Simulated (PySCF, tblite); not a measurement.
**C8H13FO: geometry, infrared bands and NMR shifts**

Aim: predict the infrared bands and NMR shifts of C8H13FO (`CC[C@H]1C[C@@](C)(C(=O)F)C1`).

The runs use tblite 0.8.0 and PySCF 2.14.0, with density-fitted response routines of our own; the level of theory stands in each step. All values are computed, except where a source is named. Atoms are numbered from 0 throughout.

**1. Starting geometry**

23 atoms, charge 0, multiplicity 1; geometry from: force field or distance geometry start.

Bonds of the start (Å): C0–C1 1.52, C1–C2 1.51, C2–C3 1.57, C3–C4 1.57, C4–C5 1.53, C4–C6 1.58, C6–O7 1.22, C6–F8 1.34, C4–C9 1.56, C9–C2 1.55, C0–H10 1.08, C0–H11 1.10, C0–H12 1.10, C1–H13 1.11, C1–H14 1.08, C2–H15 1.11, C3–H16 1.09, C3–H17 1.09, C5–H18 1.09, C5–H19 1.09, C5–H20 1.10, C9–H21 1.09, C9–H22 1.09.

**2. Geometry optimisation with GFN2-xTB**

The job: settings as JSON, then the geometry in Å.

```
{"job": {"kind": "relax", "xc": "GFN2-xTB", "basis": "xTB"}, "charge": 0, "multiplicity": 1}
C      2.977800     0.657900     0.397500
C      2.046000    -0.506200     0.080800
C      0.625300    -0.187900     0.485500
C     -0.151600     0.835100    -0.413100
C     -1.418500    -0.079400    -0.280600
C     -2.353200     0.324200     0.857000
C     -2.226400    -0.291900    -1.618000
O     -3.055700    -1.153200    -1.852300
F     -1.973900     0.573500    -2.604100
C     -0.446900    -1.240800     0.086300
H      3.999400     0.412100     0.133500
H      2.934500     0.911200     1.464800
H      2.671600     1.552800    -0.156800
H      2.397500    -1.391300     0.644500
H      2.114800    -0.747400    -0.973700
H      0.546000     0.067600     1.562900
H     -0.238700     1.838600     0.016000
H      0.242000     0.908100    -1.424600
H     -3.100300    -0.448400     1.045100
H     -2.869000     1.257100     0.626600
H     -1.808200     0.489100     1.801500
H     -0.768300    -1.898400     0.892600
H     -0.149300    -1.855300    -0.761300
```

Launch:

```
OMP_NUM_THREADS=1 python probes_run.py task.json out
```

This one command runs all jobs of the session in turn.

The log of the run:

```text
step      E/eV     max force
  0    -885.72838    2.795
  1    -885.82113    3.736
  2    -885.90512    0.774
  3    -885.93286    0.675
  4    -885.97739    0.312
  5    -885.98899    0.260
  6    -885.99896    0.193
  7    -886.00359    0.149
  8    -886.00644    0.089
  9    -886.00746    0.074
 10    -886.00824    0.074
 11    -886.00893    0.071
 12    -886.00956    0.054
 13    -886.01009    0.049
 14    -886.01065    0.062
 15    -886.01137    0.073
 16    -886.01223    0.077
 17    -886.01312    0.075
 18    -886.01404    0.083
 19    -886.01512    0.101
 20    -886.01638    0.107
 21    -886.01770    0.087
 22    -886.01884    0.069
 23    -886.01970    0.071
 24    -886.02036    0.064
 25    -886.02094    0.079
 26    -886.02154    0.080
 27    -886.02226    0.067
 28    -886.02327    0.079
 29    -886.02464    0.094
 30    -886.02627    0.092
 31    -886.02798    0.088
 32    -886.02965    0.096
 33    -886.03130    0.093
 34    -886.03284    0.076
 35    -886.03413    0.069
 36    -886.03510    0.047
 37    -886.03570    0.050
 38    -886.03615    0.047
 39    -886.03673    0.057
 40    -886.03739    0.054
 41    -886.03808    0.063
 42    -886.03881    0.057
 43    -886.03970    0.064
 44    -886.04088    0.086
 45    -886.04235    0.123
 46    -886.04294    0.314
 47    -886.04495    0.094
 48    -886.04599    0.076
 49    -886.04763    0.075
 50    -886.04865    0.155
 51    -886.04994    0.203
 52    -886.05112    0.154
 53    -886.05215    0.175
 54    -886.05305    0.084
 55    -886.05391    0.241
 56    -886.05522    0.095
 57    -886.05776    0.092
 58    -886.05966    0.111
 59    -886.06217    0.107
 60    -886.06360    0.338
 61    -886.06195    0.382
 62    -886.06666    0.093
 63    -886.06787    0.176
 64    -886.06949    0.162
 65    -886.07172    0.239
 66    -886.07234    0.090
 67    -886.07326    0.068
 68    -886.07413    0.157
 69    -886.07480    0.089
 70    -886.07560    0.067
 71    -886.07646    0.060
 72    -886.07736    0.048
 73    -886.07817    0.083
 74    -886.07891    0.104
 75    -886.07990    0.069
 76    -886.08109    0.072
 77    -886.08255    0.077
 78    -886.08342    0.092
 79    -886.08442    0.095
 80    -886.08517    0.086
 81    -886.08579    0.067
 82    -886.08627    0.069
 83    -886.08677    0.048
 84    -886.08730    0.047
 85    -886.08782    0.098
 86    -886.08802    0.175
 87    -886.08880    0.054
 88    -886.08941    0.061
 89    -886.09033    0.045
 90    -886.09083    0.048
 91    -886.09122    0.116
 92    -886.09153    0.092
 93    -886.09189    0.040
 94    -886.09211    0.025
 95    -886.09230    0.021
 96    -886.09243    0.024
 97    -886.09253    0.033
 98    -886.09261    0.050
 99    -886.09268    0.052
100    -886.09276    0.050
101    -886.09284    0.026
102    -886.09291    0.022
103    -886.09298    0.032
104    -886.09304    0.016
105    -886.09313    0.018
106    -886.09323    0.022
107    -886.09333    0.022
108    -886.09343    0.030
109    -886.09354    0.025
110    -886.09366    0.022
111    -886.09377    0.027
112    -886.09386    0.026
113    -886.09396    0.049
114    -886.09406    0.029
115    -886.09419    0.019
116    -886.09430    0.019
117    -886.09436    0.018
118    -886.09444    0.022
119    -886.09454    0.021
120    -886.09463    0.018
121    -886.09468    0.015
122    -886.09471    0.015
123    -886.09475    0.013
124    -886.09478    0.012
125    -886.09482    0.011
126    -886.09484    0.009
```

Hardware: 1 thread of Arm Neoverse V2, shared host.

Relaxation path: (not every step is listed)

```tsv
step	energy from step 0 (eV)	largest force (eV/Å)
0	0.0000	2.7949
1	-0.0928	3.7365
2	-0.1767	0.7735
3	-0.2045	0.6751
4	-0.2490	0.3121
5	-0.2606	0.2595
6	-0.2706	0.1932
7	-0.2752	0.1489
8	-0.2781	0.0895
19	-0.2867	0.1014
30	-0.2979	0.0918
41	-0.3097	0.0634
52	-0.3227	0.1535
63	-0.3395	0.1763
74	-0.3505	0.1038
85	-0.3594	0.0984
96	-0.3641	0.0235
107	-0.3650	0.0217
118	-0.3661	0.0220
121	-0.3663	0.0147
122	-0.3663	0.0146
123	-0.3664	0.0132
124	-0.3664	0.0121
125	-0.3664	0.0106
126	-0.3665	0.0088
```

Distances of close pairs at the start and the end, largest changes first:

```tsv
bond	before (Å)	after (Å)	change (Å)
C4–C6	1.577	1.493	-0.084
C6–O7	1.218	1.180	-0.038
C6–F8	1.336	1.371	+0.035
C2–C3	1.568	1.540	-0.027
C2–H15	1.110	1.092	-0.019
C4–C9	1.558	1.539	-0.019
C3–C4	1.568	1.551	-0.017
C5–H20	1.103	1.087	-0.016
```

The final coordinates are the input of the step that follows.

**3. Vibrational analysis with GFN2-xTB**

The job: settings as JSON, then the geometry in Å.

```
{"job": {"kind": "ir", "xc": "GFN2-xTB", "basis": "xTB"}, "charge": 0, "multiplicity": 1}
C      2.995363     0.497947    -0.030182
C      1.892019    -0.550332    -0.115977
C      0.667838    -0.164203     0.703059
C     -0.195333     0.957578     0.095133
C     -1.352102    -0.053023    -0.118737
C     -2.678676     0.314800     0.535692
C     -1.552564    -0.325081    -1.572549
O     -1.301748    -1.282349    -2.216027
F     -2.087304     0.767976    -2.204548
C     -0.517700    -1.141716     0.580224
H      3.848624     0.198121    -0.633080
H      3.327859     0.621038     0.998401
H      2.643420     1.461284    -0.391865
H      2.271469    -1.506887     0.251006
H      1.596300    -0.688959    -1.158289
H      0.966767     0.031624     1.734403
H     -0.455890     1.757040     0.784921
H      0.200673     1.396131    -0.819041
H     -3.374702    -0.520139     0.475839
H     -3.122997     1.177227     0.043079
H     -2.515236     0.557331     1.582934
H     -0.938277    -1.466363     1.528892
H     -0.322556    -2.012062    -0.043211
```

The log of the run:

```text
mode    cm-1     km/mol
  1      23.3      1.21
  2      35.9      0.22
  3     101.9      0.13
  4     160.4      1.23
  5     184.7      1.16
  6     208.9      0.56
  7     219.7      0.33
  8     238.1      0.76
  9     290.5      1.61
 10     316.5      0.36
 11     378.2      5.72
 12     425.9      0.32
 13     491.5      4.49
 14     544.1      3.10
 15     654.1     18.63
 16     700.7     18.38
 17     793.1     24.81
 18     827.9      6.43
 19     839.8     12.86
 20     861.9      1.23
 21     925.5     24.10
 22     959.5     85.67
 23     972.5      7.95
 24     996.1    209.99
 25    1007.8      4.17
 26    1020.9      9.27
 27    1051.1      0.78
 28    1070.3      2.69
 29    1103.7      0.81
 30    1127.0      1.60
 31    1169.0      2.39
 32    1199.5      0.37
 33    1212.5      1.94
 34    1234.2      0.65
 35    1241.0      0.22
 36    1259.5      1.19
 37    1271.1     12.25
 38    1275.7      2.82
 39    1311.2      5.43
 40    1359.4      0.56
 41    1404.7      2.64
 42    1416.8      2.00
 43    1459.8      4.16
 44    1470.9      0.60
 45    1488.3      6.01
 46    1492.5      2.77
 47    1495.6      0.22
 48    1503.5      3.06
 49    1505.9      2.52
 50    1860.6    421.59
 51    2961.6     13.80
 52    2972.3     48.98
 53    2984.5     24.41
 54    3007.9     19.55
 55    3017.9      5.16
 56    3019.8     29.23
 57    3023.7     20.70
 58    3029.7     32.04
 59    3032.0     54.30
 60    3037.7     19.61
 61    3038.0     50.07
 62    3042.1     24.68
 63    3045.6     31.85
```

Which atoms move in the most intense modes:

```tsv
cm⁻¹	km/mol	atoms
960	85.7	C6 20 %
996	210.0	C6 39 %, H20 19 %, H19 14 %
1861	421.6	C6 61 %, O7 38 %
2972	49.0	H13 58 %, H14 19 %, H15 13 %
3030	32.0	H18 85 %
3032	54.3	H11 79 %, H12 10 %
3038	50.1	H12 67 %, H10 14 %
3046	31.9	H10 79 %, H12 13 %
```

**4. NMR shieldings: PBE0/pcSseg-1**

The job, as its differences from that of step 3:

```diff
@@ -1,2 +1,2 @@
-{"job": {"kind": "ir", "xc": "GFN2-xTB", "basis": "xTB"}, "charge": 0, "multiplicity": 1}
+{"job": {"kind": "nmr", "xc": "PBE0", "basis": "pcSseg-1"}, "charge": 0, "multiplicity": 1}
 C      2.995363     0.497947    -0.030182
```

With the program's defaults for keys left out, this is: GIAO PBE0/pcSseg-1 NMR shielding, non-relativistic, gas phase.

The log of the run:

```text
coarse grid: 18920 points
cycle   1  E = -486.8840262923  dE =  1.397e+00  |g| = 9.390e-01  |ddm| = 4.227e+00
cycle   2  E = -486.5112281236  dE =  3.728e-01  |g| = 1.725e+00  |ddm| = 1.658e+00
cycle   3  E = -487.0445165738  dE = -5.333e-01  |g| = 2.672e-01  |ddm| = 1.171e+00
cycle   4  E = -487.0577350031  dE = -1.322e-02  |g| = 7.555e-02  |ddm| = 2.321e-01
cycle   5  E = -487.0585201669  dE = -7.852e-04  |g| = 2.458e-02  |ddm| = 5.358e-02
cycle   6  E = -487.0586389944  dE = -1.188e-04  |g| = 5.947e-03  |ddm| = 2.240e-02
cycle   7  E = -487.0586453266  dE = -6.332e-06  |g| = 1.668e-03  |ddm| = 5.724e-03
final grid: 182312 points
cycle   8  E = -487.1401283743  dE = -6.409e-05  |g| = 1.532e-02  |ddm| = 4.635e-02
cycle   9  E = -487.1400440289  dE =  8.435e-05  |g| = 2.592e-02  |ddm| = 3.126e-02
cycle  10  E = -487.1401774536  dE = -1.334e-04  |g| = 3.708e-03  |ddm| = 1.955e-02
cycle  11  E = -487.1401801689  dE = -2.715e-06  |g| = 4.344e-04  |ddm| = 2.670e-03
cycle  12  E = -487.1401801921  dE = -2.324e-08  |g| = 2.384e-04  |ddm| = 5.205e-04
cycle  13  E = -487.1401802016  dE = -9.503e-09  |g| = 4.039e-05  |ddm| = 1.736e-04
cycle  14  E = -487.1401802019  dE = -2.917e-10  |g| = 1.372e-05  |ddm| = 4.791e-05
converged SCF energy = -487.1401802019

GIAO shielding tensors (ppm)
atom      isotropic    diamagn.    paramagn.     s11        s22        s33       span
  0 C      173.413     246.118     -72.704    159.235    172.516    188.489     29.253
  1 C      152.387     247.547     -95.160    140.040    148.606    168.515     28.475
  2 C      157.450     252.309     -94.859    149.052    157.358    165.940     16.888
  3 C      148.273     249.839    -101.566    131.712    139.923    173.183     41.472
  4 C      148.405     258.681    -110.276    139.242    144.876    161.098     21.857
  5 C      160.303     242.687     -82.384    144.411    151.062    185.437     41.026
  6 C        8.442     252.839    -244.397   -117.763     38.882    104.208    221.971
  7 O     -112.067     402.663    -514.730   -379.986   -222.732    266.516    646.502
  8 F      148.157     477.905    -329.748    -79.938    235.306    289.104    369.042
  9 C      151.397     250.509     -99.113    138.910    141.705    173.574     34.664
 10 H       30.611      27.411       3.200     25.795     27.603     38.433     12.638
 11 H       31.087      29.101       1.986     26.667     28.771     37.823     11.155
 12 H       30.825      30.286       0.539     25.927     30.869     35.680      9.753
 13 H       30.104      31.362      -1.259     25.062     29.430     35.819     10.756
 14 H       30.399      32.965      -2.566     25.648     31.297     34.253      8.605
 15 H       29.941      34.617      -4.677     25.301     29.740     34.781      9.479
 16 H       29.520      33.672      -4.151     26.021     28.836     33.704      7.683
 17 H       29.744      33.383      -3.639     25.688     30.118     33.427      7.739
 18 H       30.369      28.165       2.204     26.240     27.704     37.163     10.924
 19 H       29.910      28.608       1.302     25.239     28.505     35.986     10.747
 20 H       30.369      29.995       0.374     26.306     29.075     35.725      9.419
 21 H       29.711      33.413      -3.701     26.296     28.273     34.565      8.269
 22 H       29.142      33.202      -4.061     26.629     27.802     32.994      6.366
```

Wall time 59 s (1 thread of Arm Neoverse V2, shared host); peak memory 1.1 GiB.

Shifts follow as δ = σ(reference) − σ, with reference shieldings (ppm) from runs at the same level and on the same kind of geometry: 1H TMS 31.72, 13C TMS 186.9, 19F CFCl3 170.9, 17O H2O 336.1. The references are single molecules in the gas phase, so shifts against H2O, NH3 or PH3 are not on the usual liquid scales. Atoms listed in one row are averaged.

```tsv
atoms	environment	σ (ppm)	δ (ppm)	δ scaled to CDCl3
C6	carbonyl carbon	8.4	178.5	172.3
C4	quaternary sp3 carbon α to a carbonyl	148.4	38.5	35.7
C3, C9	sp3 CH2 in a ring	149.8	37.1	34.3
C1	sp3 CH2	152.4	34.5	31.8
C2	sp3 CH in a ring	157.4	29.5	26.9
C5	methyl carbon	160.3	26.6	24.1
C0	methyl carbon	173.4	13.5	11.3
H17, H22	hydrogen on an sp3 CH2 in a ring	29.44	2.27	2.25
H16, H21	hydrogen on an sp3 CH2 in a ring	29.62	2.10	2.09
H15	hydrogen on an sp3 CH in a ring	29.94	1.78	1.78
H18, H19, H20	hydrogen on a methyl carbon	30.22	1.50	1.52
H13, H14	hydrogen on an sp3 CH2	30.25	1.47	1.49
H10, H11, H12	hydrogen on a methyl carbon	30.84	0.88	0.93
O7	carbonyl oxygen	-112.1	448.1	–
F8	fluorine bonded to C	148.2	22.8	–
```

The scaled column applies a straight-line fit of computed shieldings to shifts measured in CDCl3, and one for carbons that bear F (root-mean-square error 0.16 ppm for H, 1.9 ppm for C).

The run also stored atomic charges by several schemes (e):

```tsv
atoms	Mulliken	IAO	Hirshfeld	ESP fit
C0	-0.26	-0.42	-0.12	-0.35
C1	-0.20	-0.25	-0.07	0.00
C2	-0.36	-0.10	-0.02	0.36
C3, C9	0.03	-0.27	-0.07	-0.55
C4	-0.72	-0.02	0.01	0.44
C5	-0.11	-0.42	-0.12	-0.60
C6	0.68	0.61	0.24	0.66
O7	-0.34	-0.38	-0.22	-0.47
F8	-0.29	-0.30	-0.10	-0.28
```

Mayer bond orders: C0–C1 1.06, C1–C2 0.99, C2–C3 1.00, C3–C4 0.94, C4–C5 1.02, C4–C6 0.93, C6–O7 2.07, C6–F8 0.94, C4–C9 0.97, C9–C2 1.01.

Ring of atoms C2, C3, C4, C9: NICS(0) -1.6, NICS(1) -0.5, NICS(1)zz 3.9 ppm.

Orbitals, density, ELF and potential are computed afterwards from the orbital file.

Frontier orbitals at PBE0/pcSseg-1, with the share of their density that lies nearest to each atom:

```tsv
orbital	energy (eV)	lies on
HOMO	-8.54	O7 27 %; C4 12 %; C2, C3 about 9 % each
LUMO	-0.32	C6 45 %; O7 28 %; F8 7 %
```

ELF in a plane through or near 7 of the atoms.

Ten even steps from ' ' (0.00) to '@' (1.00):
```
                                                        
                                                        
                                                        
                                                        
                    ..++==          ..::..              
                  ..@@@@@@**      ..%%@@**..            
          --##==  ..@@@@@@##      ::@@@@**..            
        ..##@@%%::  **@@@@++..    ..**##++==::          
          --##**--::++**@@--==::====++++@@@@@@--        
          ::====##**##@@..++--++++**%%##@@@@@@==        
      --%%@@##++%%--::##--....==::--++--**%%**..        
      ++@@@@%%====**%%##..    --%%%%**    ....          
      ..%%@@**....@@@@@@--    --==--++::                
          ::      @@@@@@..  ::**##==**::                
                  ++%%**    --**####==                  
                            --++####==                  
                            ..==****--                  
                                ::::..                  
                                                        
                                                        
```
The map spans 12.9 Å across and 10.0 Å up, centred on the molecule. Atoms in the plane (x, y in Å): C1 (-1.9, -0.2), C2 (-0.7, 0.7), C4 (1.4, -0.1), C6 (1.6, -1.6), H14 (-1.6, -1.3), H15 (-1.0, 1.7), H18 (3.4, 0.4).

On the surface of density 0.002 e/bohr³ the electrostatic potential runs from -1.43 V near O7 to 0.95 V near H20.

**5. Summary of results**

| quantity | value |
| --- | --- |
| strongest single infrared mode (GFN2-xTB) | 1861 cm⁻¹, 422 km/mol |
| zero-point energy (GFN2-xTB) | 122.1 kcal/mol |
| 13C shifts against TMS (PBE0/pcSseg-1) | 178.5, 38.5, 37.1, 34.5, 29.5, 26.6, 13.5 ppm |
| 1H shifts against TMS (PBE0/pcSseg-1) | 2.27, 2.10, 1.78, 1.50, 1.47, 0.88 ppm |
| 17O shifts against H2O (PBE0/pcSseg-1) | 448.1 ppm |
| 19F shifts against CFCl3 (PBE0/pcSseg-1) | 22.8 ppm |
| surface potential, least and greatest | -1.43 V and 0.95 V |

Over 126 steps the energy fell by 0.366 eV; of the bonded pairs, C4–C6 changed most, 1.577 to 1.493 Å. All 63 modes are real, so the xTB geometry is a minimum. The strongest single mode, at 1861 cm⁻¹, moves mainly C6 and O7. Unscaled tight-binding wavenumbers are off by several per cent, some by more. Its intensities can rank the bands wrongly. At PBE0/pcSseg-1: The widest tensor belongs to O7: span 647 ppm, with a paramagnetic part of -515 ppm. At PBE0/pcSseg-1, counted by nearest atom on the grid, the HOMO lies on O7 27 %; C4 12 %, the LUMO on C6 45 %; O7 28 %.
